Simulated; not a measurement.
# Cd3InN3: one candidate structure

Aim: relax Cd3InN3 from this start, Ca3PCl3 type (Pm-3m, No. 221), and see where it ends.

Computed with an electronic-structure code (DFT PBE, scalar-relativistic, plane waves, PAW, unless a step's input says otherwise).

1 further run of the same task is left out (set aside as unsound or not needed).

### Step 1. The structure to begin with

Symmetry: Pm-3m, No. 221, cubic system. The conventional cell has a = 4.979 Å, b = 4.979 Å, c = 4.979 Å, α = 90.00°, β = 90.00°, γ = 90.00°. Around Cd (site symmetry 4/mmm) lie 2 In at 2.49 Å and 4 N at 2.49 Å. In (site symmetry m-3m) has 6 Cd at 2.49 Å in its first shell of neighbours. N (site symmetry 4/mmm) has 4 Cd at 2.49 Å in its first shell of neighbours.

Coordinates:

```cif
data_structure
_symmetry_space_group_name_H-M 'P 1'
_symmetry_Int_Tables_number 1
_cell_length_a 4.9793
_cell_length_b 4.9793
_cell_length_c 4.9793
_cell_angle_alpha 90.000
_cell_angle_beta 90.000
_cell_angle_gamma 90.000
_cell_volume 123.45
loop_
_atom_site_label
_atom_site_type_symbol
_atom_site_fract_x
_atom_site_fract_y
_atom_site_fract_z
_atom_site_occupancy
Cd1 Cd 0.50000 0.00000 0.00000 1
Cd2 Cd 0.00000 0.50000 0.00000 1
Cd3 Cd 0.00000 0.00000 0.50000 1
In1 In 0.00000 0.00000 0.00000 1
N1 N 0.00000 0.50000 0.50000 1
N2 N 0.50000 0.00000 0.50000 1
N3 N 0.50000 0.50000 0.00000 1
```

### Step 2. Quick check of gap, pressure and forces

input.yaml reads:

```yaml
crystal:
  lattice:
    - [4.9792532601, 0.0, 0.0]
    - [0.0, 4.9792532601, 0.0]
    - [0.0, 0.0, 4.9792532601]
  atoms:
    - { symbol: Cd, position: [0.5, 0.0, 0.0] }
    - { symbol: Cd, position: [0.0, 0.5, 0.0] }
    - { symbol: Cd, position: [0.0, 0.0, 0.5] }
    - { symbol: In, position: [0.0, 0.0, 0.0] }
    - { symbol: "N", position: [0.0, 0.5, 0.5] }
    - { symbol: "N", position: [0.5, 0.0, 0.5] }
    - { symbol: "N", position: [0.5, 0.5, 0.0] }
basis:
  ecutwfc: 420
kpoints:
  mp_grid: { grid: [4, 4, 4] }
hamiltonian:
  xc: pbe
scf:
  occupations: { method: gaussian, width: 0.1 }
  lower_state_search: "off"
output:
  forces: true
  stress: true
  eigenvalues: true
```

Command:

```console
$ dft run input.yaml --threads 1 --pin off --max-ram 2560MiB --backend cpu --events-out ev --progress --plain --runs-dir out
```

Output (excerpt; [...] marks lines left out):

```text
Warning: RAYON_NUM_THREADS=1 ignored (pool sized by the plan → 1); use --threads N
[...]
Pseudopotentials: kind: paw
Pseudopotential: Cd, paw, valence charge 20, recommended cutoff 420 eV (normal), Cd.paw
Pseudopotential: In, paw, valence charge 13, recommended cutoff 420 eV (normal), In.paw
Pseudopotential: N, paw, valence charge 5, recommended cutoff 420 eV (normal), N.paw
Functional definition: PBE
[...]
Crystal: 7 atoms, lattice volume = 123.450 Å³
Basis set: ecut = 420 eV, 2469 PW (Γ), exchange–correlation on 72×72×72 points (8 copies of the dense FFT grid, shifted against one another)
Bands: 53, of which v1, the nominal top of the filled ones, is band 44 counted from 1 (43 counted from 0)
Symmetry: 48 space group operations
Space group: Pm-3m (ITA 221), of the structure as read, at distance tolerance 5.0e-5 Å
k-points: 10 of 64
[...]
SCF iter   1: F=—  HF=-31498.635383 eV  |F-HF|=—  |Δ(HF+E_count)|=         —  Δρ=7.71e-3  dr2=3.95e-2  ethr=1.77e-3  ⟨swp⟩=6.8  Hψ=1938  notcnv=0  defer=4
[...]
SCF iter   7: F=-31498.628741 eV  HF=-31498.628741 eV  |F-HF|=1.04e-7  |Δ(HF+E_count)|=   1.15e-7  Δρ=8.84e-6  dr2=7.00e-8  ethr=1.14e-10  ⟨swp⟩=8.5  Hψ=2441  notcnv=0
[...]
SCF converged after 7 iterations
Free energy (F): -31498.628741 eV
[...]
E sigma→0 (E₀):  -31498.597398 eV
Entropy (-TS):   -0.062686 eV (-8.955 meV/atom)
Fermi energy:    9.747257 eV
[...]
--- Forces (eV/Å), atoms counted from 1 ---
  atom   1  Cd    -0.00000000    -0.00000000    -0.00000000
  atom   2  Cd     0.00000000    -0.00000000     0.00000000
  atom   3  Cd     0.00000000     0.00000000    -0.00000000
  atom   4  In    -0.00000000     0.00000000     0.00000000
  atom   5  N      0.00000000     0.00000000     0.00000000
  atom   6  N      0.00000000    -0.00000000     0.00000000
  atom   7  N      0.00000000    -0.00000000     0.00000000
[...]
--- Stress (GPa, compression-positive) ---
       10.138330       0.000000       0.000000
        0.000000      10.138330       0.000000
        0.000000       0.000000      10.138330
  P = ⅓ Tr σ = 10.1383 GPa (101.383 kbar)
--- Band table (eV; the first three rows and the last of 10) ---
[...]
```

It took 4.5 s on 1 thread of Arm Neoverse V2, shared host; peak memory 0.38 GiB.

From the probe: pressure 10.1 GPa, largest force 0.00 eV/Å, gap on this mesh none (metal). With stress or forces this large, a rough relaxation on a coarse mesh goes ahead of the careful one.

### Step 3. Coarse relaxation

input.yaml, as its differences from that of step 2:

```diff
@@ -10,5 +10,5 @@
     - { symbol: In, position: [0.0, 0.0, 0.0] }
-    - { symbol: "N", position: [0.0, 0.5, 0.5] }
-    - { symbol: "N", position: [0.5, 0.0, 0.5] }
-    - { symbol: "N", position: [0.5, 0.5, 0.0] }
+    - { symbol: "N", position: [0.0, 0.5, 0.5], spin: 0.94 }
+    - { symbol: "N", position: [0.5, 0.0, 0.5], spin: 0.94 }
+    - { symbol: "N", position: [0.5, 0.5, 0.0], spin: 0.94 }
 basis:
@@ -26 +26,9 @@
   eigenvalues: true
+  populations: true
+magnetization:
+  spin_polarized: true
+relax:
+  adjacent_minimum: "off"
+  f_tol: 0.04
+  max_steps: 70
+  cell: { stress_tol: 0.4 }
```

Command:

```console
$ dft run input.yaml --threads 1 --pin off --max-ram 2560MiB --backend cpu --events-out ev --progress --plain --runs-dir out
```

Output:

```text
Warning: RAYON_NUM_THREADS=1 ignored (pool sized by the plan → 1); use --threads N
Engine: dft, aarch64-unknown-linux-gnu
[... 5 set-up lines as earlier in the session ...]
  parameter kappa = 0.804
  parameter beta = 0.06672455060314922
  exchange = pbe_x(kappa = kappa, mu = beta*pi^2/3)
  correlation = pbe_c(beta = beta)
Crystal: 7 atoms, lattice volume = 123.450 Å³
Basis set: ecut = 420 eV, 2469 PW (Γ), exchange–correlation on 72×72×72 points (8 copies of the dense FFT grid, shifted against one another)
Bands: 55, of which v1, the nominal top of the filled ones, is band 44 counted from 1 (43 counted from 0)
[... 2 set-up lines as earlier in the session ...]
Magnetic group: BNS 221.92 (UNI 1594), of the structure as read, at distance tolerance 5.0e-5 Å
k-points: 10 of 64
Non-local potential: Cd, projectors of the file, l = 0: 3, l = 1: 2, l = 2: 2, l = 3: 1
Non-local potential: In, projectors of the file, l = 0: 2, l = 1: 2, l = 2: 2, l = 3: 2
Non-local potential: N, projectors of the file, l = 0: 2, l = 1: 2, l = 2: 1
PAW form: soft (Blöchl's): semilocal exchange-correlation on the pseudo side does not see the compensation charge
PAW one-centre angular grid: Cd, 590 points (default); XC on 64 Gauss nodes
PAW one-centre angular grid: In, 590 points (default); XC on 64 Gauss nodes
PAW one-centre angular grid: N, 110 points (default); XC on 64 Gauss nodes
Initial density: superposition of atomic densities (chi_scale 0.1, normalization cell, long waves kept (reshape's long-wave potential 0.15 eV rms))
Starting moments: Σ|m| = 2.82 μB on 3 of 7 sites
Initial wavefunctions: pseudopotential atomic-orbital guess
Functional: x = pbe(κ = 0.804, μ = 0.2195149727645171), c = pbe(β = 0.06672455060314922)
SCF iter   1: F=—  HF=-31499.804429 eV  |F-HF|=—  |Δ(HF+E_count)|=         —  Δρ=3.40e-2 (↑2.64e-2 ↓3.40e-2)  dr2=4.99e0  dr2_m=2.83e-1  M=3.206 μB ∫|m|=3.272 μB  β_m=1.00  ethr=3.10e-3  ⟨swp⟩=6.5  Hψ=4002  notcnv=0  defer=7
preconditioner: auto → Kerker (q_TF=auto, 2.579 Å⁻¹)  [metal: Δε(μ)=0.022 eV  Ē_g=13.420 eV  σ=0.100 eV  W_gap=0.12  n_scr=32 (ndim 8)  ℏωp=26.7 eV  f_vac=0.081  D(μ)=5.09/eV (n_scr^D=32)]
spin=Collinear: Kerker preconditioning applied to the charge; magnetization (m = ρ↑ − ρ↓) channel mixes plain (no charge-response kernel on spin).
SCF iter   2: F=—  HF=-31499.545713 eV  |F-HF|=—  |Δ(HF+E_count)|=   2.59e-1  Δρ=1.54e-2 (↑1.04e-2 ↓1.54e-2)  dr2=8.83e-1  dr2_m=5.66e-2  M=3.103 μB ∫|m|=3.426 μB  β_m=1.00  ethr=3.10e-3  ⟨swp⟩=2.0  Hψ=1695  notcnv=0  defer=88
SCF iter   3: F=—  HF=-31499.537494 eV  |F-HF|=—  |Δ(HF+E_count)|=   8.22e-3  Δρ=7.05e-3 (↑4.98e-3 ↓7.05e-3)  dr2=2.05e-1  dr2_m=6.17e-3  M=2.962 μB ∫|m|=3.416 μB  β_m=0.30  ethr=1.00e-3  ⟨swp⟩=2.0  Hψ=1238  notcnv=0  defer=93
SCF iter   4: F=—  HF=-31499.555347 eV  |F-HF|=—  |Δ(HF+E_count)|=   1.79e-2  Δρ=4.44e-3 (↑3.88e-3 ↓4.44e-3)  dr2=6.42e-2  dr2_m=6.97e-3  M=2.865 μB ∫|m|=3.314 μB  β_m=0.30  ethr=2.33e-4  ⟨swp⟩=2.4  Hψ=1624  notcnv=0  defer=102
SCF iter   5: F=—  HF=-31499.570626 eV  |F-HF|=—  |Δ(HF+E_count)|=   1.53e-2  Δρ=2.61e-3 (↑2.61e-3 ↓1.88e-3)  dr2=1.83e-2  dr2_m=3.88e-3  M=2.860 μB ∫|m|=3.325 μB  β_m=0.30  ethr=7.30e-5  ⟨swp⟩=2.0  Hψ=1337  notcnv=0  defer=102
SCF iter   6: F=—  HF=-31499.582266 eV  |F-HF|=—  |Δ(HF+E_count)|=   1.16e-2  Δρ=1.92e-3 (↑1.92e-3 ↓1.67e-3)  dr2=4.84e-3  dr2_m=2.92e-3  M=2.831 μB ∫|m|=3.294 μB  β_m=0.30  ethr=2.08e-5  ⟨swp⟩=2.2  Hψ=1481  notcnv=0  defer=102
SCF iter   7: F=—  HF=-31499.589199 eV  |F-HF|=—  |Δ(HF+E_count)|=   6.93e-3  Δρ=1.64e-3 (↑1.21e-3 ↓1.64e-3)  dr2=2.51e-3  dr2_m=2.13e-3  M=2.817 μB ∫|m|=3.280 μB  β_m=0.30  ethr=5.50e-6  ⟨swp⟩=2.3  Hψ=1648  notcnv=0  defer=102
SCF iter   8: F=—  HF=-31499.593031 eV  |F-HF|=—  |Δ(HF+E_count)|=   3.83e-3  Δρ=1.27e-3 (↑1.27e-3 ↓1.27e-3)  dr2=9.29e-4  dr2_m=1.56e-3  M=2.804 μB ∫|m|=3.267 μB  β_m=0.30  ethr=2.85e-6  ⟨swp⟩=2.0  Hψ=1559  notcnv=0  defer=102
SCF iter   9: F=—  HF=-31499.595613 eV  |F-HF|=—  |Δ(HF+E_count)|=   2.58e-3  Δρ=1.26e-3 (↑8.53e-4 ↓1.26e-3)  dr2=3.72e-4  dr2_m=1.24e-3  M=2.792 μB ∫|m|=3.251 μB  β_m=0.30  ethr=1.06e-6  ⟨swp⟩=2.4  Hψ=1566  notcnv=0  defer=102
SCF iter  10: F=—  HF=-31499.596789 eV  |F-HF|=—  |Δ(HF+E_count)|=   1.18e-3  Δρ=9.23e-4 (↑8.98e-4 ↓9.23e-4)  dr2=2.86e-5  dr2_m=9.29e-4  M=2.783 μB ∫|m|=3.242 μB  β_m=0.30  ethr=4.23e-7  ⟨swp⟩=2.0  Hψ=1604  notcnv=0  defer=102
SCF iter  11: F=—  HF=-31499.597571 eV  |F-HF|=—  |Δ(HF+E_count)|=   7.82e-4  Δρ=8.27e-4 (↑8.27e-4 ↓7.56e-4)  dr2=8.51e-6  dr2_m=7.06e-4  M=2.776 μB ∫|m|=3.233 μB  β_m=0.30  ethr=3.25e-8  ⟨swp⟩=3.2  Hψ=1912  notcnv=0  defer=102
SCF iter  12: F=—  HF=-31499.598004 eV  |F-HF|=—  |Δ(HF+E_count)|=   4.33e-4  Δρ=7.03e-4 (↑6.79e-4 ↓7.03e-4)  dr2=2.41e-6  dr2_m=5.40e-4  M=2.769 μB ∫|m|=3.224 μB  β_m=0.30  ethr=9.67e-9  ⟨swp⟩=2.5  Hψ=1709  notcnv=0  defer=102
Mixer restart at iter 12: flushing history
spin-set hold released at iteration 12 (site moments contracting): the magnetisation degrees of freedom join the quasi-Newton model from the next iteration; the mixer history was flushed
SCF iter  13: F=—  HF=-31499.598286 eV  |F-HF|=—  |Δ(HF+E_count)|=   2.81e-4  Δρ=6.23e-4 (↑5.89e-4 ↓6.23e-4)  dr2=3.25e-6  dr2_m=4.15e-4  M=2.763 μB ∫|m|=3.216 μB  β_m=0.35  ethr=2.74e-9  ⟨swp⟩=3.0  Hψ=1944  notcnv=0  defer=102
SCF iter  14: F=—  HF=-31499.598831 eV  |F-HF|=—  |Δ(HF+E_count)|=   5.45e-4  Δρ=3.27e-4 (↑3.19e-4 ↓3.27e-4)  dr2=3.09e-6  dr2_m=1.17e-4  M=2.745 μB ∫|m|=3.189 μB  β_m=0.76  ethr=2.74e-9  ⟨swp⟩=3.5  Hψ=2238  notcnv=0  defer=102
SCF iter  15: F=—  HF=-31499.599006 eV  |F-HF|=—  |Δ(HF+E_count)|=   1.75e-4  Δρ=3.87e-5 (↑1.52e-5 ↓3.87e-5)  dr2=3.70e-6  dr2_m=4.31e-7  M=2.726 μB ∫|m|=3.157 μB  β_m=0.72  ethr=2.74e-9  ⟨swp⟩=3.5  Hψ=2342  notcnv=0  defer=102
SCF iter  16: F=—  HF=-31499.598786 eV  |F-HF|=—  |Δ(HF+E_count)|=   2.21e-4  Δρ=2.16e-5 (↑2.16e-5 ↓1.61e-5)  dr2=1.07e-6  dr2_m=1.50e-7  M=2.726 μB ∫|m|=3.156 μB  β_m=0.67  ethr=2.74e-9  ⟨swp⟩=2.0  Hψ=1586  notcnv=0  defer=102
SCF iter  17: F=—  HF=-31499.598786 eV  |F-HF|=—  |Δ(HF+E_count)|=   1.42e-7  Δρ=8.11e-6 (↑4.26e-6 ↓8.11e-6)  dr2=1.31e-7  dr2_m=2.11e-8  M=2.726 μB ∫|m|=3.155 μB  β_m=0.83  ethr=1.22e-9  ⟨swp⟩=2.0  Hψ=1383  notcnv=0  defer=102
SCF iter  18: F=-31499.598786 eV  HF=-31499.598786 eV  |F-HF|=3.59e-8  |Δ(HF+E_count)|=   1.81e-7  Δρ=1.39e-6 (↑1.39e-6 ↓1.34e-6)  dr2=1.70e-8  dr2_m=2.12e-10  M=2.726 μB ∫|m|=3.155 μB  ethr=1.14e-10  ⟨swp⟩=10.4  Hψ=4286  notcnv=0
SCF 1 converged in 18 iterations: F = -31499.598786 eV  dr2 = 1.70e-8
relax step   1: F+E_penalty+E_count = -31499.59878595 eV  Δ(F+E_penalty+E_count) = +0.000e0 eV  max|allowed force component| = 3.401e-29 eV/Å  Δτ_max = 0.0000 Å  P = +11.703 GPa  Ω = 123.450 Å³  (18 SCF iters, dr2 threshold 1.00e-7 eV, accepted)
[... 20 lines left out ...]
relax step   2: F+E_penalty+E_count = -31500.21957107 eV  Δ(F+E_penalty+E_count) = -6.208e-1 eV  max|allowed force component| = 4.249e-29 eV/Å  Δτ_max = 0.0000 Å  P = +0.746 GPa  Ω = 142.400 Å³  energy of the carried Pulay correction = -3.037e-2 eV  (10 SCF iters, dr2 threshold 7.00e-7 eV, accepted)
[... 9 lines left out ...]
relax step   3: F+E_penalty+E_count = -31500.22149386 eV  Δ(F+E_penalty+E_count) = -1.923e-3 eV  max|allowed force component| = 9.269e-30 eV/Å  Δτ_max = 0.0000 Å  P = +0.142 GPa  Ω = 143.902 Å³  energy of the carried Pulay correction = -3.260e-2 eV  (4 SCF iters, dr2 threshold 7.00e-7 eV, accepted)
[... 13 lines left out ...]
relax step   4: F+E_penalty+E_count = -31500.28070725 eV  Δ(F+E_penalty+E_count) = -5.921e-2 eV  max|allowed force component| = 6.387e-29 eV/Å  Δτ_max = 0.0000 Å  P = +0.614 GPa  Ω = 143.902 Å³  stress off target by 6.14e-1 GPa  SCF on the basis re-selected at this cell (its energy is not comparable with the rows above)  (8 SCF iters)
[... 12 lines left out ...]
relax step   5: F+E_penalty+E_count = -31500.28165219 eV  Δ(F+E_penalty+E_count) = -9.449e-4 eV  max|allowed force component| = 8.413e-29 eV/Å  Δτ_max = 0.0000 Å  P = +0.066 GPa  Ω = 145.456 Å³  energy of the carried Pulay correction = -2.333e-3 eV  (5 SCF iters, dr2 threshold 7.00e-7 eV, accepted)
[... 10 lines left out ...]
relax step   6: F+E_penalty+E_count = -31500.28395644 eV  Δ(F+E_penalty+E_count) = -2.304e-3 eV  max|allowed force component| = 8.071e-29 eV/Å  Δτ_max = 0.0000 Å  P = +0.072 GPa  Ω = 145.456 Å³  stress off target by 7.22e-2 GPa  SCF on the basis re-selected at this cell (its energy is not comparable with the rows above)  (6 SCF iters)
basis re-selected at this cell: Δ(F+E_penalty+E_count) = -2.304e-3 eV, ΔP = +0.006 GPa vs the last step (what re-selecting the basis moved, of the pressure what is left beyond the Pulay correction that the steps carried, after the strain that the cell walked since its last selection, with what the two solves' SCF thresholds leave and, on support functions, any second-order correction that the steps lacked; it is no measure of the basis error at this ecutwfc). This SCF's stress stands 7.22e-2 GPa from its target on what of the cell is left free (relax.cell.stress_tol is 4.00e-1 GPa) and its largest allowed force component is 8.07e-29 eV/Å (relax.f_tol is 4.00e-2 eV/Å): within both
SCF converged after 6 iterations
Magnetization: 3.2926 μB (45.6463 up, 42.3537 down)
Absolute magnetization: 3.8538 μB (∫|ρ↑−ρ↓|, with the PAW one-centre terms)
Spin contamination: 0.1008 ħ² per cell (⟨S²⟩ above its minimum at these occupations)
Per-site moments (μB) at R_I (Å): [(-0.013293173290800273, 1.0846863696436544), (-0.013293173290800002, 1.0846863696436544), (-0.013293173290800465, 1.0846863696436544), (-0.025475102487815288, 1.0846863696436544), (1.0493532468497133, 1.0846863696436544), (1.0493532468497118, 1.0846863696436544), (1.0493532468497133, 1.0846863696436544)]
Free energy (F): -31500.283956 eV
Harris-Foulkes:  -31500.283956 eV  (|F-HF|=1.82e-10)
Internal energy: -31500.268510 eV  (E = F + TS)
E sigma→0 (E₀):  -31500.276233 eV
Entropy (-TS):   -0.015447 eV (-2.207 meV/atom)
Fermi energy:    7.641288 eV
--- Per-component energies (eV) ---
  E_band       = -1593.558290
  E_kinetic    = 2118.015383
  E_local      = -13742.093095  (includes V_loc(G=0)·N_el)
  E_nonlocal   = 606.788973
  E_hartree    = 6188.167614
  E_xc         = -917.911138
  E_vxc        = -982.069974  (∫ρ·V_xc dr)
  E_paw        = -16778.444458  (= ΣΔE_a)
  E_vpaw       = -1970.536220  (= ΣTr[D̂ρ^β])
  E_aug_tail   = 0.000304  (compensation charges beyond the density's cutoff)
  E_ewald      = -8974.792092
  E_smearing   = -0.015447  (= −TS)
  E_closure    = 0.000000  (closes the sum)
  Σ components = -31500.283956   (vs F -31500.283956, Δ=0.00e0)
--- Forces (eV/Å), atoms counted from 1 ---
  atom   1  Cd     0.00000000     0.00000000    -0.00000000
  atom   2  Cd    -0.00000000     0.00000000    -0.00000000
  atom   3  Cd     0.00000000    -0.00000000     0.00000000
  atom   4  In     0.00000000     0.00000000    -0.00000000
  atom   5  N     -0.00000000    -0.00000000    -0.00000000
  atom   6  N      0.00000000    -0.00000000    -0.00000000
  atom   7  N     -0.00000000    -0.00000000     0.00000000
  max |Σ_I F_I| component: 8.30e-29 eV/Å
--- Stress (GPa, compression-positive) ---
        0.072176       0.000000      -0.000000
        0.000000       0.072176      -0.000000
       -0.000000      -0.000000       0.072176
  P = ⅓ Tr σ = 0.0722 GPa (0.722 kbar)
--- Band table (eV; the first three rows and the last of 20) ---
  k-point 0 ↑: bands = ["-94.6312", "-94.6311", "-94.6311", "-55.8733", "-55.8733", "-55.8733", "-55.6023", "-55.6023", "-55.6023", "-55.6022", "-55.6022", "-55.6022", "-7.7690", "-7.7690", "-7.4836", "-7.4836", "-7.4836", "-5.6454", "-5.2502", "-5.2502", "-2.2667", "-0.7411", "-0.7411", "-0.7411", "-0.4869", "-0.4869", "-0.3948", "-0.3948", "-0.3948", "-0.2639", "-0.2639", "-0.2639", "-0.1531", "0.0679", "0.0679", "2.5933", "4.4779", "4.4779", "4.4779", "5.9071", "5.9071", "5.9071", "6.2903", "6.2903", "6.2903", "8.5128", "8.5128", "8.5128", "8.5295", "8.5295", "12.1734", "15.9566", "15.9566", "15.9566", "15.9846"]
[... 3 lines left out ...]
--- Relaxed structure (4 steps of the walk, 4 accepted, 2 SCFs on fresh bases) ---
  F+E_penalty+E_count = -31500.28395644 eV   max|allowed force component| = 8.071e-29 eV/Å   (the final SCF, on the basis selected at the relaxed cell)
  cell:  # Å, volume = 145.4557 Å³
    - [5.259085428575294, 1.0351873451081391e-33, -1.5407439555097887e-33]
    - [1.548768663611402e-33, 5.259085428575294, 1.5407439555097887e-33]
    - [-2.0543252740130515e-33, 1.5407439555097887e-33, 5.259085428575294]
  atoms:
    - { symbol: Cd, position: [0.49999999999999994, 1.0468684816489112e-46, -3.3078136052101013e-47] }
    - { symbol: Cd, position: [2.4790427239047133e-46, 0.49999999999999994, -2.1360735563056828e-47] }
    - { symbol: Cd, position: [3.630255939835624e-46, 1.4574051411190724e-46, 0.49999999999999994] }
    - { symbol: In, position: [1.0416374751007913e-45, 7.538234818299023e-47, -5.653676113724268e-47] }
    - { symbol: N, position: [-2.467496380357115e-46, 0.49999999999999994, 0.49999999999999994] }
    - { symbol: N, position: [0.49999999999999994, -3.2622696945501303e-46, 0.49999999999999994] }
    - { symbol: N, position: [0.49999999999999994, 0.49999999999999994, -1.256372469716504e-47] }
--- Löwdin populations: 7 sites ---
  site symbol       q [e]    m [muB]
     0     Cd     18.6669    -0.0239
     1     Cd     18.6669    -0.0239
     2     Cd     18.6669    -0.0239
     3     In     14.1683    -0.1929
     4      N      5.7719     1.2107
     5      N      5.7719     1.2107
     6      N      5.7719     1.2107
  spilling = 0.005855 (of n_electrons = 88.000000)
```

Run time: 70 s. Hardware: 1 thread of Arm Neoverse V2, shared host; peak memory 0.5 GiB.

Relaxation path:

| step | E - E(step 1) (eV/cell) | largest force component (eV/Å) | pressure (GPa) | volume (Å³) |
| --- | --- | --- | --- | --- |
| 1 | 0.0000 | 0.0000 | 11.70 | 123.45 |
| 2 | -0.6208 | 0.0000 | 0.75 | 142.40 |
| 3 | -0.6227 | 0.0000 | 0.14 | 143.90 |
| 4 | -0.6819 | 0.0000 | 0.61 | 143.90 |
| 5 | -0.6829 | 0.0000 | 0.07 | 145.46 |
| 6 | -0.6852 | 0.0000 | 0.07 | 145.46 |

Step 1 is the start. Steps 4, 6 each repeat the geometry before them on a plane-wave basis chosen anew, so the energy can jump there without any move.

|  | before | after | change |
| --- | --- | --- | --- |
| a (Å) | 4.979 | 5.259 | +5.6 % |
| b (Å) | 4.979 | 5.259 | +5.6 % |
| c (Å) | 4.979 | 5.259 | +5.6 % |
| volume (Å³/atom) | 17.64 | 20.78 | +17.8 % |
| shortest distance (Å) | 2.490 | 2.630 | +5.6 % |
| space group (0.01 Å) | Pm-3m | Pm-3m | same |

Forces and stress were held to the start's 48 operations: a distortion of lower symmetry was not tested.

Per atom:

```tsv
atom	moment in the atom's sphere (μB)	Löwdin electrons
Cd1	-0.01	18.67
Cd2	-0.01	18.67
Cd3	-0.01	18.67
In4	-0.03	14.17
N5	1.05	5.77
N6	1.05	5.77
N7	1.05	5.77
```

The Löwdin counts miss 0.52 of the 88 electrons, which the atomic orbitals do not span, so they are no charges.

(Continued in part 2 of 2.)
